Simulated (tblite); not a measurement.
# C8H13PS: the cost of one run

Computed with tblite 0.8.0 and PySCF 2.14.0, with density-fitted response routines of our own, on a single molecule in the gas phase. Atoms are numbered from 0 throughout.

## 1. The molecule as given

23 atoms, charge 0, multiplicity 1; geometry from: force field or distance geometry start.

Bonds of the start (Å): C0–C1 1.54, C1–C2 1.50, C1–C3 1.49, C1–P4 1.83, P4–C5 1.82, C5–C6 1.37, C6–C7 1.35, C7–C8 1.37, C8–S9 1.90, S9–C5 1.80, C0–H10 1.11, C0–H11 1.08, C0–H12 1.10, C2–H13 1.12, C2–H14 1.12, C2–H15 1.12, C3–H16 1.08, C3–H17 1.12, C3–H18 1.12, P4–H19 1.43, C6–H20 1.12, C7–H21 1.11, C8–H22 1.07.

## 2. Geometry optimisation with GFN2-xTB

The job: settings as JSON, then the geometry in Å.

```
{"job": {"kind": "relax", "xc": "GFN2-xTB", "basis": "xTB"}, "charge": 0, "multiplicity": 1}
C     -0.738000    -0.271000     1.352100
C     -1.523700     0.009500     0.053000
C     -2.481000     1.113600     0.398900
C     -2.178300    -1.274800    -0.342600
P     -0.317200     0.663200    -1.152300
C      1.409000     0.184500    -0.833500
C      2.376800     0.947000    -0.237900
C      3.605900     0.424800    -0.071700
C      3.832300    -0.852300    -0.518400
S      2.158200    -1.401800    -1.240600
H     -1.316900     0.121800     2.212500
H      0.177500     0.301400     1.270200
H     -0.572500    -1.356700     1.417500
H     -3.159800     0.798300     1.238100
H     -3.084900     1.334400    -0.516800
H     -1.902600     2.028100     0.705400
H     -3.086100    -1.141200    -0.921300
H     -2.349700    -1.874300     0.591100
H     -1.446800    -1.871700    -0.939800
H     -0.715500     0.555900    -2.523000
H      2.124300     1.985100     0.112800
H      4.429600     0.995200     0.407400
H      4.754600    -1.391800    -0.450800
```

Started as:

```bash
> OMP_NUM_THREADS=1 python probes_run.py task.json out
```

One launch serves the whole session: the jobs run in the order shown.

Q: Estimate the wall time of this first job on 1 thread of Arm Neoverse V1, shared host.

About 2.3 s.
